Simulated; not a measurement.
# CoHg3: a trial structure relaxed, part 2 of 3

Aim: relax CoHg3 from this start, A15 type (Pm-3n, No. 223), and see where it ends.

DFT PBE, scalar-relativistic, plane waves, PAW. The steps go on from the part before.

## 3. Full relaxation

The input, input.yaml:

```yaml
crystal:
  lattice:
    - [5.6114099906, 0.0, 0.0]
    - [0.0, 5.6114099906, 0.0]
    - [0.0, 0.0, 5.6114099906]
  atoms:
    - { symbol: Co, position: [0.0, 0.0, 0.0], spin: 2.15 }
    - { symbol: Co, position: [0.5, 0.5, 0.5], spin: 2.15 }
    - { symbol: Hg, position: [0.0, 0.5, 0.25] }
    - { symbol: Hg, position: [0.0, 0.5, 0.75] }
    - { symbol: Hg, position: [0.25, 0.0, 0.5] }
    - { symbol: Hg, position: [0.75, 0.0, 0.5] }
    - { symbol: Hg, position: [0.5, 0.75, 0.0] }
    - { symbol: Hg, position: [0.5, 0.25, 0.0] }
basis:
  ecutwfc: 420
kpoints:
  mp_grid: { grid: [8, 8, 8] }
hamiltonian:
  xc: pbe
scf:
  occupations: { method: gaussian, width: 0.1 }
output:
  forces: true
  stress: true
  eigenvalues: true
  populations: true
magnetization:
  spin_polarized: true
relax:
  adjacent_minimum: "off"
  f_tol: 0.01
  max_steps: 80
  cell: { stress_tol: 0.05 }
```

Launch:

```console
> dft run input.yaml --threads 1 --pin off --max-ram 2560MiB --backend cpu --events-out ev --progress --plain --runs-dir out
```

The log of the run:

```text
Warning: RAYON_NUM_THREADS=1 ignored (pool sized by the plan → 1); use --threads N
Engine: dft, x86_64-unknown-linux-gnu
Pseudopotentials: kind: paw
Pseudopotential: Co, paw, valence charge 17, recommended cutoff 420 eV (normal), Co.paw
Pseudopotential: Hg, paw, valence charge 20, recommended cutoff 420 eV (normal), Hg.paw
Functional definition: PBE
  parameter kappa = 0.804
  parameter beta = 0.06672455060314922
  exchange = pbe_x(kappa = kappa, mu = beta*pi^2/3)
  correlation = pbe_c(beta = beta)
Crystal: 8 atoms, lattice volume = 176.692 Å³
Basis set: ecut = 420 eV, 3407 PW (Γ), exchange–correlation on 80×80×80 points (8 copies of the dense FFT grid, shifted against one another)
Bands: 95, of which v1, the nominal top of the filled ones, is band 77 counted from 1 (76 counted from 0)
Symmetry: 48 space group operations
Space group: Pm-3n (ITA 223), of the structure as read, at distance tolerance 5.6e-5 Å
Magnetic group: BNS 223.104 (UNI 1606), of the structure as read, at distance tolerance 5.6e-5 Å
k-points: 35 of 512
Non-local potential: Co, projectors of the file, l = 0: 3, l = 1: 2, l = 2: 3, l = 3: 1
Non-local potential: Hg, projectors of the file, l = 0: 3, l = 1: 2, l = 2: 2, l = 3: 1
PAW form: soft (Blöchl's): semilocal exchange-correlation on the pseudo side does not see the compensation charge
PAW one-centre angular grid: Co, 590 points (default); XC on 64 Gauss nodes
PAW one-centre angular grid: Hg, 590 points (default); XC on 64 Gauss nodes
Initial density: superposition of atomic densities (chi_scale 0.1, normalization cell)
Starting moments: Σ|m| = 4.3 μB on 2 of 8 sites
Initial wavefunctions: pseudopotential atomic-orbital guess
Functional: x = pbe(κ = 0.804, μ = 0.2195149727645171), c = pbe(β = 0.06672455060314922)
SCF iter   1: F=—  HF=-93126.397005 eV  |F-HF|=—  |Δ(HF+E_count)|=         —  Δρ=3.87e-2 (↑3.06e-2 ↓3.87e-2)  dr2=1.02e1  dr2_m=4.52e-2  M=3.603 μB ∫|m|=4.008 μB  β_m=0.30  ethr=3.10e-3  ⟨swp⟩=5.4  Hψ=21487  notcnv=0  defer=63
Mixer restart at iter 1: flushing history
preconditioner: auto → Kerker (q_TF=auto, 2.667 Å⁻¹)  [metal: Δε(μ)=0.002 eV  Ē_g=9.535 eV  σ=0.100 eV  W_gap=0.01  n_scr=56 (ndim 8)  ℏωp=26.5 eV  f_vac=0.000  D(μ)=16.74/eV (n_scr^D=202)]
spin=Collinear: Kerker preconditioning applied to the charge; magnetization (m = ρ↑ − ρ↓) channel mixes plain (no charge-response kernel on spin).
SCF iter   2: F=—  HF=-93127.941423 eV  |F-HF|=—  |Δ(HF+E_count)|=    1.54e0  Δρ=1.97e-2 (↑1.32e-2 ↓1.97e-2)  dr2=3.69e0  dr2_m=4.33e-2  M=3.560 μB ∫|m|=4.016 μB  β_m=0.43  ethr=3.10e-3  ⟨swp⟩=2.0  Hψ=9063  notcnv=0  defer=701
SCF iter   3: F=—  HF=-93128.420311 eV  |F-HF|=—  |Δ(HF+E_count)|=   4.79e-1  Δρ=1.61e-2 (↑6.91e-3 ↓1.61e-2)  dr2=1.77e0  dr2_m=7.08e-2  M=3.346 μB ∫|m|=3.835 μB  β_m=0.53  ethr=2.40e-3  ⟨swp⟩=2.1  Hψ=8166  notcnv=0  defer=695
SCF iter   4: F=—  HF=-93128.179382 eV  |F-HF|=—  |Δ(HF+E_count)|=   2.41e-1  Δρ=1.00e-2 (↑1.00e-2 ↓4.82e-3)  dr2=1.83e-1  dr2_m=2.06e-2  M=3.166 μB ∫|m|=3.699 μB  β_m=0.76  ethr=1.15e-3  ⟨swp⟩=2.9  Hψ=9183  notcnv=0  defer=692
SCF iter   5: F=—  HF=-93128.312811 eV  |F-HF|=—  |Δ(HF+E_count)|=         —  Δρ=9.64e-3 (↑2.83e-3 ↓9.64e-3)  dr2=1.61e-1  dr2_m=2.17e-2  M=3.343 μB ∫|m|=3.879 μB  β_m=0.76  ethr=1.19e-4  ⟨swp⟩=2.0  Hψ=13212  notcnv=0  defer=700
Mixer restart at iter 5: flushing history
SCF iter   6: F=—  HF=-93128.367286 eV  |F-HF|=—  |Δ(HF+E_count)|=   5.45e-2  Δρ=6.20e-3 (↑6.20e-3 ↓4.12e-3)  dr2=8.39e-2  dr2_m=1.85e-3  M=3.317 μB ∫|m|=3.854 μB  β_m=0.63  ethr=1.05e-4  ⟨swp⟩=2.0  Hψ=12173  notcnv=0  defer=700
SCF iter   7: F=—  HF=-93128.333184 eV  |F-HF|=—  |Δ(HF+E_count)|=   3.41e-2  Δρ=3.92e-3 (↑4.65e-4 ↓3.92e-3)  dr2=2.45e-2  dr2_m=5.89e-3  M=3.379 μB ∫|m|=3.919 μB  β_m=0.75  ethr=5.45e-5  ⟨swp⟩=2.0  Hψ=13232  notcnv=0  defer=684
SCF iter   8: F=—  HF=-93128.334293 eV  |F-HF|=—  |Δ(HF+E_count)|=   1.11e-3  Δρ=4.37e-4 (↑3.41e-4 ↓4.37e-4)  dr2=4.63e-4  dr2_m=2.75e-5  M=3.372 μB ∫|m|=3.911 μB  β_m=0.80  ethr=1.59e-5  ⟨swp⟩=2.0  Hψ=7456  notcnv=0  defer=684
SCF iter   9: F=—  HF=-93128.334503 eV  |F-HF|=—  |Δ(HF+E_count)|=   2.10e-4  Δρ=4.37e-4 (↑2.63e-4 ↓4.37e-4)  dr2=4.29e-4  dr2_m=3.46e-5  M=3.371 μB ∫|m|=3.908 μB  β_m=0.90  ethr=3.01e-7  ⟨swp⟩=2.7  Hψ=11416  notcnv=0  defer=679
SCF iter  10: F=—  HF=-93128.334601 eV  |F-HF|=—  |Δ(HF+E_count)|=   9.77e-5  Δρ=3.22e-4 (↑9.13e-5 ↓3.22e-4)  dr2=6.67e-5  dr2_m=5.68e-5  M=3.378 μB ∫|m|=3.913 μB  β_m=0.95  ethr=2.79e-7  ⟨swp⟩=2.0  Hψ=11680  notcnv=0  defer=679
SCF iter  11: F=—  HF=-93128.334681 eV  |F-HF|=—  |Δ(HF+E_count)|=   8.06e-5  Δρ=2.29e-4 (↑6.86e-5 ↓2.29e-4)  dr2=1.13e-4  dr2_m=1.21e-5  M=3.388 μB ∫|m|=3.920 μB  β_m=0.98  ethr=4.33e-8  ⟨swp⟩=2.0  Hψ=11707  notcnv=0  defer=679
SCF iter  12: F=—  HF=-93128.334698 eV  |F-HF|=—  |Δ(HF+E_count)|=   1.63e-5  Δρ=5.30e-5 (↑1.78e-5 ↓5.30e-5)  dr2=2.55e-6  dr2_m=1.15e-6  M=3.389 μB ∫|m|=3.920 μB  β_m=0.99  ethr=4.33e-8  ⟨swp⟩=2.0  Hψ=10990  notcnv=0  defer=679
SCF iter  13: F=—  HF=-93128.334700 eV  |F-HF|=—  |Δ(HF+E_count)|=   2.08e-6  Δρ=1.85e-5 (↑4.40e-6 ↓1.85e-5)  dr2=2.25e-7  dr2_m=1.37e-7  M=3.391 μB ∫|m|=3.921 μB  β_m=0.99  ethr=1.65e-9  ⟨swp⟩=2.0  Hψ=11740  notcnv=0  defer=679
SCF iter  14: F=—  HF=-93128.334701 eV  |F-HF|=—  |Δ(HF+E_count)|=   9.02e-7  Δρ=3.05e-6 (↑1.58e-6 ↓3.05e-6)  dr2=1.57e-8  dr2_m=4.44e-9  M=3.390 μB ∫|m|=3.920 μB  β_m=1.00  ethr=1.46e-10  ⟨swp⟩=2.0  Hψ=11738  notcnv=0  defer=679
SCF iter  15: F=-93128.334701 eV  HF=-93128.334701 eV  |F-HF|=3.34e-8  |Δ(HF+E_count)|=   2.56e-8  Δρ=4.47e-6 (↑7.07e-7 ↓4.47e-6)  dr2=3.90e-8  dr2_m=6.33e-9  M=3.391 μB ∫|m|=3.920 μB  ethr=1.02e-11  ⟨swp⟩=7.6  Hψ=28665  notcnv=0
SCF 1 converged in 15 iterations: F = -93128.334701 eV  dr2 = 3.90e-8
relax step   1: F+E_penalty+E_count = -93128.33470073 eV  Δ(F+E_penalty+E_count) = +0.000e0 eV  max|allowed force component| = 2.602e-17 eV/Å  Δτ_max = 0.0000 Å  P = -3.090 GPa  Ω = 176.692 Å³  (15 SCF iters, dr2 threshold 1.00e-7 eV, accepted)
[... 18 lines left out ...]
relax step   2: F+E_penalty+E_count = -93128.45189067 eV  Δ(F+E_penalty+E_count) = -1.172e-1 eV  max|allowed force component| = 3.884e-17 eV/Å  Δτ_max = 0.0000 Å  P = +0.986 GPa  Ω = 162.755 Å³  energy of the carried Pulay correction = +5.877e-3 eV  (9 SCF iters, dr2 threshold 8.00e-7 eV, accepted)
[... 15 lines left out ...]
relax step   3: F+E_penalty+E_count = -93128.45806846 eV  Δ(F+E_penalty+E_count) = -6.178e-3 eV  max|allowed force component| = 4.288e-17 eV/Å  Δτ_max = 0.0000 Å  P = -0.193 GPa  Ω = 165.920 Å³  energy of the carried Pulay correction = +4.500e-3 eV  (9 SCF iters, dr2 threshold 8.00e-7 eV, accepted)
[... 14 lines left out ...]
relax step   4: F+E_penalty+E_count = -93128.45862694 eV  Δ(F+E_penalty+E_count) = -5.585e-4 eV  max|allowed force component| = 4.852e-17 eV/Å  Δτ_max = 0.0000 Å  P = -0.009 GPa  Ω = 165.395 Å³  energy of the carried Pulay correction = +4.727e-3 eV  (9 SCF iters, dr2 threshold 9.28e-8 eV, accepted)
[... 15 lines left out ...]
relax step   5: F+E_penalty+E_count = -93128.45365362 eV  Δ(F+E_penalty+E_count) = +4.973e-3 eV  max|allowed force component| = 4.420e-17 eV/Å  Δτ_max = 0.0000 Å  P = -0.003 GPa  Ω = 165.395 Å³  stress off target by 3.04e-3 GPa  SCF on the basis re-selected at this cell (its energy is not comparable with the rows above)  (10 SCF iters)
basis re-selected at this cell: Δ(F+E_penalty+E_count) = +4.973e-3 eV, ΔP = +0.006 GPa vs the last step (what re-selecting the basis moved, of the pressure what is left beyond the Pulay correction that the steps carried, after the strain that the cell walked since its last selection, with what the two solves' SCF thresholds leave and, on support functions, any second-order correction that the steps lacked; it is no measure of the basis error at this ecutwfc). This SCF's stress stands 3.04e-3 GPa from its target on what of the cell is left free (relax.cell.stress_tol is 5.00e-2 GPa) and its largest allowed force component is 4.42e-17 eV/Å (relax.f_tol is 1.00e-2 eV/Å): within both
SCF converged after 10 iterations
Magnetization: 3.2139 μB (78.6070 up, 75.3930 down)
Absolute magnetization: 3.7313 μB (∫|ρ↑−ρ↓|, with the PAW one-centre terms)
Spin contamination: 0.2541 ħ² per cell (⟨S²⟩ above its minimum at these occupations)
Per-site moments (μB) at R_I (Å): [(1.70697357145366, 1.2657736237196295), (1.7069735714536585, 1.2657736237196293), (-0.004488904601441582, 1.1321423467053324), (-0.004488904601441374, 1.1321423467053324), (-0.004488904601441512, 1.1321423467053324), (-0.004488904601441806, 1.1321423467053324), (-0.0044889046014417525, 1.1321423467053324), (-0.004488904601441454, 1.1321423467053324)]
Free energy (F): -93128.453654 eV
Harris-Foulkes:  -93128.453654 eV  (|F-HF|=2.91e-11)
Internal energy: -93128.386216 eV  (E = F + TS)
E sigma→0 (E₀):  -93128.419935 eV
Entropy (-TS):   -0.067438 eV (-8.430 meV/atom)
Fermi energy:    15.325170 eV
--- Per-component energies (eV) ---
  E_band       = -2875.169519
  E_kinetic    = 4518.769009
  E_local      = -21277.566034  (includes V_loc(G=0)·N_el)
  E_nonlocal   = 1366.526424
  E_hartree    = 9071.226341
  E_xc         = -1634.867997
  E_vxc        = -1976.625582  (∫ρ·V_xc dr)
  E_paw        = -62709.958523  (= ΣΔE_a)
  E_vpaw       = -3648.732386  (= ΣTr[D̂ρ^β])
  E_aug_tail   = 0.005638  (compensation charges beyond the density's cutoff)
  E_ewald      = -22462.521074
  E_smearing   = -0.067438  (= −TS)
  E_closure    = -0.000000  (closes the sum)
  Σ components = -93128.453654   (vs F -93128.453654, Δ=0.00e0)
--- Forces (eV/Å), atoms counted from 1 ---
  atom   1  Co     0.00000000    -0.00000000     0.00000000
  atom   2  Co    -0.00000000    -0.00000000    -0.00000000
  atom   3  Hg     0.00000000     0.00000000    -0.00000000
  atom   4  Hg    -0.00000000    -0.00000000     0.00000000
  atom   5  Hg     0.00000000     0.00000000    -0.00000000
  atom   6  Hg    -0.00000000    -0.00000000     0.00000000
  atom   7  Hg     0.00000000    -0.00000000     0.00000000
  atom   8  Hg    -0.00000000     0.00000000    -0.00000000
  max |Σ_I F_I| component: 2.26e-17 eV/Å
--- Stress (GPa, compression-positive) ---
       -0.003039       0.000000       0.000000
        0.000000      -0.003039      -0.000000
        0.000000      -0.000000      -0.003039
  P = ⅓ Tr σ = -0.0030 GPa (-0.030 kbar)
--- Band table (eV; the first three rows and the last of 70) ---
  k-point 0 ↑: bands = ["-99.7579", "-99.7574", "-99.7574", "-99.7519", "-99.7519", "-99.7519", "-79.9810", "-79.9809", "-48.3227", "-48.3227", "-48.3173", "-48.1848", "-48.1848", "-48.1848", "-48.1762", "-48.1762", "-48.1762", "-48.1714", "-48.1714", "-48.1714", "-48.1678", "-48.1678", "-48.1678", "-48.1643", "-48.1643", "-48.1643", "-43.3021", "-43.3021", "-43.3021", "-43.3021", "-43.3021", "-43.3021", "5.7331", "6.3908", "6.3908", "7.0449", "7.1280", "7.1280", "7.1280", "7.6667", "7.6667", "7.6667", "7.7797", "7.8321", "8.1555", "8.1555", "8.1716", "8.1716", "8.1716", "8.7324", "8.7324", "8.7324", "9.0078", "9.0078", "9.1376", "9.1376", "9.1376", "9.1656", "9.1656", "9.1656", "9.1723", "9.1723", "9.1723", "11.3154", "11.3154", "13.3059", "13.3059", "13.3059", "13.4830", "13.4830", "13.4905", "13.4905", "13.4905", "13.5774", "13.5774", "13.5774", "14.4918", "14.4918", "14.7253", "17.4517", "17.4517", "18.0604", "18.0604", "18.0604", "19.1122", "19.5050", "19.5050", "19.5050", "20.1543", "20.1543", "20.1543", "22.3956", "23.3653", "23.3653", "23.3653"]
[... 3 lines left out ...]
--- Relaxed structure (4 steps of the walk, 4 accepted, 1 SCFs on fresh bases) ---
  F+E_penalty+E_count = -93128.45365362 eV   max|allowed force component| = 4.420e-17 eV/Å   (the final SCF, on the basis selected at the relaxed cell)
  cell:  # Å, volume = 165.3946 Å³
    - [5.489175014328886, 9.62964972193618e-34, 0.0]
    - [4.493836536903551e-34, 5.489175014328886, -2.8888949165808538e-34]
    - [2.5679065925163143e-34, -2.8888949165808538e-34, 5.489175014328886]
  atoms:
    - { symbol: Co, position: [-1.975619117990979e-34, -7.460942413585791e-35, -4.5047199478253834e-35] }
    - { symbol: Co, position: [0.5, 0.5, 0.5] }
    - { symbol: Hg, position: [1.097243417847051e-34, 0.5, 0.25] }
    - { symbol: Hg, position: [8.95246055107262e-35, 0.5, 0.7499999999999999] }
    - { symbol: Hg, position: [0.25, 7.304528526508523e-35, 0.5] }
    - { symbol: Hg, position: [0.7499999999999999, -2.7017147266446773e-34, 0.5] }
    - { symbol: Hg, position: [0.5, 0.7499999999999999, -9.295453860592069e-36] }
    - { symbol: Hg, position: [0.5, 0.25, -6.077796755002503e-35] }
--- Löwdin populations: 8 sites ---
  site symbol       q [e]    m [muB]
     0     Co     17.0946     1.6751
     1     Co     17.0946     1.6751
     2     Hg     19.5215     0.0145
     3     Hg     19.5215     0.0145
     4     Hg     19.5215     0.0145
     5     Hg     19.5215     0.0145
     6     Hg     19.5215     0.0145
     7     Hg     19.5215     0.0145
  spilling = 0.017416 (of n_electrons = 154.000000)
```

Run time: 7.8 min. Hardware: 1 thread of Intel Xeon Platinum 8488C (Sapphire Rapids), shared host; peak memory 1.1 GiB.

The steps of the relaxation:

```csv
step,energy from step 1 (eV/cell),largest force component (eV/Å),pressure (GPa),volume (Å³)
1,0.0000,0.0000,-3.09,176.69
2,-0.1172,0.0000,0.99,162.75
3,-0.1234,0.0000,-0.19,165.92
4,-0.1239,0.0000,-0.01,165.39
5,-0.1190,0.0000,0.00,165.39
```

Step 1 is the start. Step 5 repeats the geometry before it on a plane-wave basis chosen anew for that cell, so its energy need not be comparable with the rows above.

|  | before | after | change |
| --- | --- | --- | --- |
| a (Å) | 5.611 | 5.489 | -2.2 % |
| b (Å) | 5.611 | 5.489 | -2.2 % |
| c (Å) | 5.611 | 5.489 | -2.2 % |
| volume (Å³/atom) | 22.09 | 20.67 | -6.4 % |
| shortest distance (Å) | 2.806 | 2.745 | -2.2 % |
| space group (0.01 Å) | Pm-3n | Pm-3n | same |

The run keeps the 48 symmetry operations of the start, so it could not have lowered the symmetry.

Site by site:

```csv
atom,moment in the atom's sphere (μB),Löwdin electrons
Co1,1.71,17.09
Co2,1.71,17.09
Hg3,0.00,19.52
Hg4,0.00,19.52
Hg5,0.00,19.52
Hg6,0.00,19.52
Hg7,0.00,19.52
Hg8,0.00,19.52
```

The Löwdin counts miss 2.68 of the 154 electrons, which the atomic orbitals do not span, so they are no charges.

(Continued in part 3 of 3.)
